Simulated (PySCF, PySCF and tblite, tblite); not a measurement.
# C₅H₁₀O₂: conformers and averaged spectra

Aim: find the conformers of C₅H₁₀O₂ (`CC1COCOC1`), weigh them, and average their properties.

Programs: PySCF 2.14.0 with density-fitted response routines of our own, and tblite 0.8.0. All values are computed, except where a source is named. Atoms count from 0 throughout.

### Step 1. The molecule as given

17 atoms, charge 0, multiplicity 1; geometry from: MMFF94s geometry.

Bonds of the start (Å): C0–C1 1.51, C0–H7 1.09, C0–H8 1.09, C0–H9 1.10, C1–C2 1.54, C1–C6 1.53, C1–H10 1.10, C2–H11 1.10, C2–H12 1.10, C2–O3 1.41, C4–H13 1.11, C4–H14 1.09, C4–O5 1.43, C6–H15 1.09, C6–H16 1.09, O3–C4 1.41, O5–C6 1.42.

### Step 2. GFN2-xTB relaxation, conformer 1

Job settings and geometry (Å):

```
{"job": {"xc": "GFN2-xTB", "basis": "xTB", "kind": "relax"}, "charge": 0, "multiplicity": 1}
C     -1.988000    -0.268300    -0.357700
C     -0.684800     0.104100     0.304300
C      0.224500    -1.125500     0.507800
O      1.456800    -0.726300     1.074600
C      2.110500     0.237100     0.285800
O      1.332800     1.423400     0.141400
C      0.090100     1.152100    -0.487500
H     -2.537900    -0.998400     0.243300
H     -1.827300    -0.693100    -1.351900
H     -2.638300     0.617000    -0.462200
H     -0.886500     0.518900     1.305900
H      0.401800    -1.642100    -0.442500
H     -0.263000    -1.839900     1.191200
H      2.364600    -0.176700    -0.709100
H      3.046300     0.515000     0.775400
H     -0.478400     2.087100    -0.515800
H      0.270000     0.827600    -1.513000
```

Run with:

```
$ OMP_NUM_THREADS=1 python ens_run.py task.json out
```

The driver reads the study from task.json and runs its stages one after another.

What it wrote:

```text
step      E/eV     max force
  0    -651.48688    0.810
  1    -651.51704    0.330
  2    -651.52585    0.269
  3    -651.53503    0.235
  4    -651.54297    0.230
  5    -651.54672    0.104
  6    -651.54792    0.072
  7    -651.54848    0.065
  8    -651.54898    0.057
  9    -651.54942    0.051
 10    -651.54981    0.051
 11    -651.55018    0.061
 12    -651.55052    0.052
 13    -651.55077    0.033
 14    -651.55077    0.033
 15    -651.55086    0.027
 16    -651.55105    0.024
 17    -651.55111    0.023
 18    -651.55120    0.018
 19    -651.55123    0.014
 20    -651.55126    0.013
 21    -651.55129    0.013
 22    -651.55132    0.011
 23    -651.55134    0.010
 24    -651.55136    0.011
 25    -651.55138    0.010
 26    -651.55139    0.008
 27    -651.55140    0.006
 28    -651.55140    0.005
 29    -651.55141    0.003
```

Relaxing gained 0.065 eV and moved the atoms by 0.03 Å on average (rms).

GFN2-xTB relaxation, conformer 2:

Job settings and geometry (Å):

```
{"job": {"xc": "GFN2-xTB", "basis": "xTB", "kind": "relax"}, "charge": 0, "multiplicity": 1}
C     -1.706600     0.636400    -0.304000
C     -0.758000    -0.451900     0.156700
C      0.118600    -0.953300    -0.990600
O      1.021800     0.067900    -1.420200
C      1.843700     0.479800    -0.323000
O      1.077200     1.032400     0.733100
C      0.172700     0.075000     1.257600
H     -2.376800     0.261300    -1.078100
H     -1.180400     1.503300    -0.709500
H     -2.342500     0.984900     0.532600
H     -1.352000    -1.289900     0.558100
H     -0.515200    -1.225200    -1.852200
H      0.670300    -1.843000    -0.696500
H      2.516300     1.263100    -0.706000
H      2.465700    -0.338100     0.029400
H      0.739900    -0.744900     1.730500
H     -0.401800     0.554300     2.064100
```

What it wrote:

```text
step      E/eV     max force
  0    -651.42822    1.355
  1    -651.48258    0.336
  2    -651.49348    0.314
  3    -651.50875    0.320
  4    -651.51781    0.257
  5    -651.52205    0.124
  6    -651.52338    0.069
  7    -651.52414    0.058
  8    -651.52458    0.046
  9    -651.52484    0.037
 10    -651.52484    0.037
 11    -651.52494    0.033
 12    -651.52512    0.020
 13    -651.52516    0.018
 14    -651.52524    0.014
 15    -651.52526    0.011
 16    -651.52529    0.009
 17    -651.52530    0.008
 18    -651.52530    0.008
 19    -651.52531    0.007
 20    -651.52532    0.007
 21    -651.52533    0.005
 22    -651.52533    0.005
 23    -651.52533    0.004
 24    -651.52534    0.006
 25    -651.52534    0.006
 26    -651.52535    0.004
 27    -651.52535    0.004
```

The energy fell by 0.097 eV, and the atoms moved 0.03 Å (root mean square).

### Step 3. GFN2-xTB relaxation, conformer 3

Job settings and geometry (Å):

```
{"job": {"xc": "GFN2-xTB", "basis": "xTB", "kind": "relax"}, "charge": 0, "multiplicity": 1}
C     -1.917800     0.105200    -0.409900
C     -0.717300     0.029700     0.503700
C      0.082700    -1.262400     0.246300
O      1.421400    -1.065400     0.648700
C      2.064700    -0.102000    -0.158200
O      1.199500     0.942100    -0.623800
C      0.212900     1.237500     0.353400
H     -2.564400    -0.763700    -0.277900
H     -1.620500     0.157600    -1.459700
H     -2.527700     0.997000    -0.179900
H     -1.082800     0.018700     1.545700
H      0.052300    -1.552800    -0.813400
H     -0.357700    -2.088300     0.825200
H      2.496800    -0.600200    -1.044300
H      2.886200     0.349200     0.407200
H      0.702400     1.480500     1.318800
H     -0.337800     2.129200     0.043900
```

What it wrote:

```text
step      E/eV     max force
  0    -651.27109    0.885
  1    -651.30796    0.371
  2    -651.32399    0.347
  3    -651.34206    0.355
  4    -651.35688    0.333
  5    -651.36330    0.127
  6    -651.36561    0.096
  7    -651.36707    0.089
  8    -651.36818    0.090
  9    -651.36882    0.049
 10    -651.36919    0.038
 11    -651.36919    0.038
 12    -651.36935    0.034
 13    -651.36971    0.024
 14    -651.36978    0.024
 15    -651.36994    0.023
 16    -651.37003    0.026
 17    -651.37012    0.017
 18    -651.37016    0.014
 19    -651.37020    0.014
 20    -651.37024    0.018
 21    -651.37030    0.020
 22    -651.37035    0.016
 23    -651.37038    0.017
 24    -651.37042    0.016
 25    -651.37046    0.019
 26    -651.37050    0.015
 27    -651.37054    0.016
 28    -651.37057    0.016
 29    -651.37061    0.018
 30    -651.37064    0.020
 31    -651.37067    0.012
 32    -651.37069    0.009
 33    -651.37070    0.009
 34    -651.37072    0.011
 35    -651.37074    0.013
 36    -651.37078    0.015
 37    -651.37082    0.015
 38    -651.37086    0.015
 39    -651.37088    0.010
 40    -651.37089    0.006
 41    -651.37090    0.005
 42    -651.37090    0.004
 43    -651.37090    0.003
```

The energy fell by 0.100 eV, and the atoms moved 0.05 Å (root mean square).

GFN2-xTB relaxation, conformer 4:

Job settings and geometry (Å):

```
{"job": {"xc": "GFN2-xTB", "basis": "xTB", "kind": "relax"}, "charge": 0, "multiplicity": 1}
C     -2.022700    -0.161900    -0.053500
C     -0.528300    -0.127200    -0.273000
C      0.064600     1.268600    -0.139900
O      1.452800     1.295000    -0.435900
C      2.120000     0.100900     0.000900
O      1.478900    -0.534000     1.087200
C      0.207300    -1.046500     0.717300
H     -2.412000    -1.174100    -0.145400
H     -2.532600     0.462400    -0.794800
H     -2.305600     0.212800     0.945600
H     -0.315900    -0.500100    -1.278900
H     -0.099000     1.675800     0.865800
H     -0.435600     1.958900    -0.835700
H      3.138200     0.380800     0.295800
H      2.208500    -0.580100    -0.851100
H      0.335900    -2.047100     0.300700
H     -0.361300    -1.172200     1.651800
```

What it wrote:

```text
step      E/eV     max force
  0    -651.28040    0.937
  1    -651.31807    0.331
  2    -651.32820    0.280
  3    -651.33804    0.218
  4    -651.34436    0.204
  5    -651.34758    0.113
  6    -651.34895    0.071
  7    -651.34972    0.064
  8    -651.35018    0.052
  9    -651.35053    0.047
 10    -651.35088    0.052
 11    -651.35131    0.061
 12    -651.35171    0.056
 13    -651.35198    0.039
 14    -651.35198    0.039
 15    -651.35209    0.034
 16    -651.35235    0.025
 17    -651.35242    0.022
 18    -651.35252    0.019
 19    -651.35257    0.021
 20    -651.35266    0.024
 21    -651.35274    0.024
 22    -651.35284    0.027
 23    -651.35294    0.029
 24    -651.35304    0.032
 25    -651.35315    0.028
 26    -651.35326    0.024
 27    -651.35335    0.024
 28    -651.35344    0.024
 29    -651.35351    0.018
 30    -651.35356    0.019
 31    -651.35360    0.019
 32    -651.35366    0.023
 33    -651.35373    0.025
 34    -651.35381    0.022
 35    -651.35388    0.021
 36    -651.35394    0.020
 37    -651.35401    0.022
 38    -651.35407    0.019
 39    -651.35413    0.016
 40    -651.35417    0.016
 41    -651.35422    0.022
 42    -651.35426    0.022
 43    -651.35431    0.021
 44    -651.35435    0.021
 45    -651.35439    0.018
 46    -651.35443    0.019
 47    -651.35449    0.021
 48    -651.35455    0.021
 49    -651.35463    0.022
 50    -651.35471    0.021
 51    -651.35478    0.024
 52    -651.35486    0.021
 53    -651.35494    0.021
 54    -651.35502    0.018
 55    -651.35508    0.016
 56    -651.35512    0.013
 57    -651.35515    0.014
 58    -651.35518    0.012
 59    -651.35520    0.015
 60    -651.35523    0.013
 61    -651.35525    0.011
 62    -651.35527    0.011
 63    -651.35529    0.010
 64    -651.35530    0.008
 65    -651.35531    0.009
 66    -651.35532    0.008
 67    -651.35532    0.007
 68    -651.35534    0.010
 69    -651.35536    0.011
 70    -651.35537    0.007
 71    -651.35538    0.006
 72    -651.35539    0.006
 73    -651.35539    0.004
 74    -651.35539    0.004
 75    -651.35540    0.004
 76    -651.35540    0.004
 77    -651.35540    0.004
```

The energy fell by 0.075 eV, and the atoms moved 0.09 Å (root mean square).

### Step 4. DFT optimisation, start 1: PBE0-D3(BJ)/def2-SVP

Job settings and geometry (Å):

```
{"job": {"kind": "geom", "xc": "PBE0", "basis": "def2-SVP", "d3": "d3bj", "grid": 1, "maxiter": 40}, "charge": 0, "multiplicity": 1}
C     -2.001564    -0.268133    -0.358931
C     -0.695445     0.104334     0.327085
C      0.222496    -1.111044     0.506020
O      1.463165    -0.724795     1.066162
C      2.091829     0.241832     0.282652
O      1.343197     1.408766     0.136808
C      0.095642     1.143966    -0.476250
H     -2.539974    -1.006256     0.230117
H     -1.810451    -0.687095    -1.344769
H     -2.631106     0.610497    -0.474680
H     -0.896711     0.524578     1.317518
H      0.391071    -1.594032    -0.470763
H     -0.206165    -1.839717     1.195909
H      2.321416    -0.181885    -0.719763
H      3.015413     0.517198     0.795492
H     -0.427762     2.100469    -0.520490
H      0.257951     0.773345    -1.502029
```

What it wrote:

```text
step      E/eV     max force
  0     -9424.54933   0.7736
  1     -9424.57979   0.1617
  2     -9424.58105   0.0115
```

It took 26 s on 1 thread of Arm Neoverse V1, shared host; peak memory 0.59 GiB.

The energy fell by 0.032 eV, and the atoms moved 0.02 Å (root mean square).

### Step 5. DFT optimisation, start 2: PBE0-D3(BJ)/def2-SVP

Job settings and geometry (Å):

```
{"job": {"kind": "geom", "xc": "PBE0", "basis": "def2-SVP", "d3": "d3bj", "grid": 1, "maxiter": 40}, "charge": 0, "multiplicity": 1}
C     -1.722169     0.637754    -0.301890
C     -0.768453    -0.455654     0.168338
C      0.115596    -0.944280    -0.988296
O      1.024436     0.060708    -1.394109
C      1.817504     0.481975    -0.328393
O      1.082420     1.022901     0.724833
C      0.176877     0.074923     1.255884
H     -2.375477     0.260653    -1.085156
H     -1.151347     1.474955    -0.695632
H     -2.333717     0.989678     0.525583
H     -1.333583    -1.302706     0.568449
H     -0.478970    -1.184139    -1.871083
H      0.675401    -1.840916    -0.674511
H      2.466317     1.274754    -0.706213
H      2.429703    -0.369862     0.041849
H      0.740378    -0.762677     1.699226
H     -0.371914     0.593963     2.043173
```

What it wrote:

```text
step      E/eV     max force
  0     -9424.54382   0.7595
  1     -9424.56965   0.1319
  2     -9424.57016   0.0143
```

Wall time 26 s (1 thread of Arm Neoverse V1, shared host); peak memory 0.6 GiB.

The energy fell by 0.026 eV, and the atoms moved 0.02 Å (root mean square).

### Step 6. DFT optimisation, start 3: PBE0-D3(BJ)/def2-SVP

Job settings and geometry (Å):

```
{"job": {"kind": "geom", "xc": "PBE0", "basis": "def2-SVP", "d3": "d3bj", "grid": 1, "maxiter": 40}, "charge": 0, "multiplicity": 1}
C     -1.941266     0.114384    -0.408957
C     -0.747042     0.028240     0.534075
C      0.079534    -1.244136     0.261732
O      1.425413    -1.050050     0.649465
C      2.057910    -0.103938    -0.163577
O      1.202942     0.904505    -0.616229
C      0.217467     1.217524     0.348235
H     -2.552737    -0.781708    -0.328912
H     -1.599772     0.214238    -1.436790
H     -2.556332     0.976556    -0.162393
H     -1.097343     0.019938     1.569987
H      0.035217    -1.494331    -0.807733
H     -0.281653    -2.092456     0.843355
H      2.473061    -0.572298    -1.071944
H      2.879264     0.310618     0.445123
H      0.702253     1.468210     1.301896
H     -0.303914     2.096734    -0.031553
```

What it wrote:

```text
step      E/eV     max force
  0     -9424.30370   0.7256
  1     -9424.33633   0.1335
  2     -9424.33636   0.0328
  3     -9424.33732   0.0187
```

Run time: 34 s. Hardware: 1 thread of Arm Neoverse V1, shared host; peak memory 0.59 GiB.

Relaxing gained 0.034 eV and moved the atoms by 0.04 Å on average (rms).

### Step 7. DFT optimisation, start 4: PBE0-D3(BJ)/def2-SVP

Job settings and geometry (Å):

```
{"job": {"kind": "geom", "xc": "PBE0", "basis": "def2-SVP", "d3": "d3bj", "grid": 1, "maxiter": 40}, "charge": 0, "multiplicity": 1}
C     -2.047672    -0.136975    -0.017098
C     -0.552330    -0.151065    -0.304671
C      0.063152     1.245521    -0.176171
O      1.438335     1.228783    -0.510547
C      2.114319     0.114751     0.034181
O      1.437972    -0.476424     1.087301
C      0.214503    -1.064549     0.672516
H     -2.450348    -1.145802    -0.068104
H     -2.566919     0.480698    -0.745897
H     -2.240938     0.264207     0.975200
H     -0.385892    -0.494580    -1.331285
H     -0.069347     1.608673     0.853728
H     -0.397838     1.953221    -0.866965
H      3.075588     0.466457     0.424404
H      2.296485    -0.621285    -0.775750
H      0.416419    -2.043230     0.212484
H     -0.352486    -1.216372     1.593356
```

What it wrote:

```text
step      E/eV     max force
  0     -9424.26942   0.7312
  1     -9424.30458   0.2807
  2     -9424.30274   0.2298
  3     -9424.30901   0.1066
  4     -9424.31072   0.0509
  5     -9424.31128   0.1443
  6     -9424.31179   0.0648
  7     -9424.31210   0.0133
```

Wall time 68 s (1 thread of Arm Neoverse V1, shared host); peak memory 0.59 GiB.

The energy fell by 0.043 eV, and the atoms moved 0.12 Å (root mean square).

### Step 8. Shieldings, conformer 1: PBE0/pcSseg-1

Job settings and geometry (Å):

```
{"job": {"xc": "PBE0", "basis": "pcSseg-1", "kind": "nmr", "pop": true}, "charge": 0, "multiplicity": 1}
C     -1.986783    -0.269441    -0.364072
C     -0.684863     0.102281     0.320961
C      0.228734    -1.102876     0.522980
O      1.464877    -0.715789     1.069283
C      2.091429     0.240356     0.279634
O      1.345480     1.404610     0.145041
C      0.101745     1.151287    -0.459237
H     -2.546438    -1.017321     0.218831
H     -1.804883    -0.695158    -1.365095
H     -2.638233     0.609274    -0.489700
H     -0.891843     0.525716     1.319285
H      0.385979    -1.611796    -0.453763
H     -0.217784    -1.835663     1.211965
H      2.300687    -0.187687    -0.729661
H      3.034844     0.508695     0.773054
H     -0.439664     2.108270    -0.505933
H      0.249716     0.797269    -1.503486
```

What it wrote:

```text
coarse grid: 13808 points
cycle   1  E = -346.3881510463  dE =  9.905e-01  |g| = 7.212e-01  |ddm| = 3.503e+00
cycle   2  E = -346.3164045716  dE =  7.175e-02  |g| = 9.748e-01  |ddm| = 1.301e+00
cycle   3  E = -346.4828336128  dE = -1.664e-01  |g| = 7.895e-02  |ddm| = 8.136e-01
cycle   4  E = -346.4838014367  dE = -9.678e-04  |g| = 3.413e-02  |ddm| = 7.680e-02
cycle   5  E = -346.4840807782  dE = -2.793e-04  |g| = 6.135e-03  |ddm| = 3.425e-02
cycle   6  E = -346.4840889555  dE = -8.177e-06  |g| = 1.047e-03  |ddm| = 5.678e-03
final grid: 132176 points
cycle   7  E = -346.5486271335  dE = -3.557e-05  |g| = 1.409e-02  |ddm| = 3.169e-02
cycle   8  E = -346.5485883736  dE =  3.876e-05  |g| = 2.037e-02  |ddm| = 2.249e-02
cycle   9  E = -346.5486640246  dE = -7.565e-05  |g| = 9.650e-04  |ddm| = 1.393e-02
cycle  10  E = -346.5486642366  dE = -2.121e-07  |g| = 1.988e-04  |ddm| = 1.150e-03
cycle  11  E = -346.5486642449  dE = -8.228e-09  |g| = 4.897e-05  |ddm| = 2.261e-04
cycle  12  E = -346.5486642453  dE = -4.778e-10  |g| = 1.616e-05  |ddm| = 6.134e-05
converged SCF energy = -346.5486642453

GIAO shielding tensors (ppm)
atom      isotropic    diamagn.    paramagn.     s11        s22        s33       span
  0 C      170.477     246.641     -76.164    160.318    161.527    189.587     29.269
  1 C      153.692     250.181     -96.489    143.517    147.561    169.998     26.481
  2 C      109.966     246.463    -136.498     84.392     97.551    147.954     63.562
  3 O      257.921     396.123    -138.203    178.789    275.342    319.631    140.842
  4 C       89.681     243.057    -153.376     68.388     90.589    110.067     41.679
  5 O      257.947     396.120    -138.173    178.802    275.394    319.645    140.843
  6 C      109.972     246.466    -136.494     84.400     97.555    147.963     63.563
  7 H       30.534      28.907       1.627     26.227     27.853     37.521     11.294
  8 H       31.019      29.882       1.137     26.818     29.287     36.951     10.133
  9 H       30.533      28.905       1.628     26.228     27.852     37.521     11.294
 10 H       29.559      32.134      -2.575     26.169     28.300     34.207      8.038
 11 H       28.391      31.118      -2.727     24.064     29.182     31.927      7.862
 12 H       27.377      30.064      -2.687     22.984     27.620     31.527      8.543
 13 H       26.987      29.270      -2.282     22.195     26.747     32.020      9.826
 14 H       26.342      27.234      -0.892     22.102     25.296     31.627      9.526
 15 H       27.376      30.061      -2.685     22.985     27.617     31.527      8.542
 16 H       28.391      31.117      -2.726     24.065     29.181     31.927      7.862
```

It took 18 s on 1 thread of Arm Neoverse V1, shared host; peak memory 0.98 GiB.

This run: HOMO -7.57 eV, LUMO 1.39 eV; dipole 2.02 D.

### Step 9. Single-point energy, conformer 1: PBE0/def2-TZVP

Changed since step 8:

```diff
@@ -1,2 +1,2 @@
-{"job": {"xc": "PBE0", "basis": "pcSseg-1", "kind": "nmr", "pop": true}, "charge": 0, "multiplicity": 1}
+{"job": {"xc": "PBE0", "basis": "def2-TZVP", "kind": "sp"}, "charge": 0, "multiplicity": 1}
 C     -1.986783    -0.269441    -0.364072
```

What it wrote:

```text
coarse grid: 13808 points
cycle   1  E = -346.6286222973  dE =  9.778e-01  |g| = 7.431e-01  |ddm| = 2.934e+00
cycle   2  E = -346.5360528172  dE =  9.257e-02  |g| = 1.048e+00  |ddm| = 1.628e+00
cycle   3  E = -346.7282972886  dE = -1.922e-01  |g| = 8.754e-02  |ddm| = 1.099e+00
cycle   4  E = -346.7294448260  dE = -1.148e-03  |g| = 4.071e-02  |ddm| = 7.946e-02
cycle   5  E = -346.7298360462  dE = -3.912e-04  |g| = 7.336e-03  |ddm| = 3.509e-02
cycle   6  E = -346.7298475751  dE = -1.153e-05  |g| = 1.263e-03  |ddm| = 6.257e-03
cycle   7  E = -346.7298478886  dE = -3.134e-07  |g| = 4.668e-04  |ddm| = 1.205e-03
final grid: 132176 points
cycle   8  E = -346.7196075899  dE = -9.492e-05  |g| = 1.386e-02  |ddm| = 1.154e-01
cycle   9  E = -346.7195717471  dE =  3.584e-05  |g| = 1.985e-02  |ddm| = 1.978e-02
cycle  10  E = -346.7196422198  dE = -7.047e-05  |g| = 1.333e-03  |ddm| = 1.172e-02
cycle  11  E = -346.7196425932  dE = -3.734e-07  |g| = 2.967e-04  |ddm| = 1.761e-03
cycle  12  E = -346.7196426123  dE = -1.905e-08  |g| = 7.474e-05  |ddm| = 4.629e-04
cycle  13  E = -346.7196426134  dE = -1.134e-09  |g| = 2.149e-05  |ddm| = 1.057e-04
cycle  14  E = -346.7196426135  dE = -9.902e-11  |g| = 5.053e-06  |ddm| = 2.564e-05
converged SCF energy = -346.7196426135
```

Wall time 18 s (1 thread of Arm Neoverse V1, shared host); peak memory 1 GiB.

This run: HOMO -7.57 eV, LUMO 1.14 eV; dipole 1.90 D.

(Continued in part 2 of 3.)
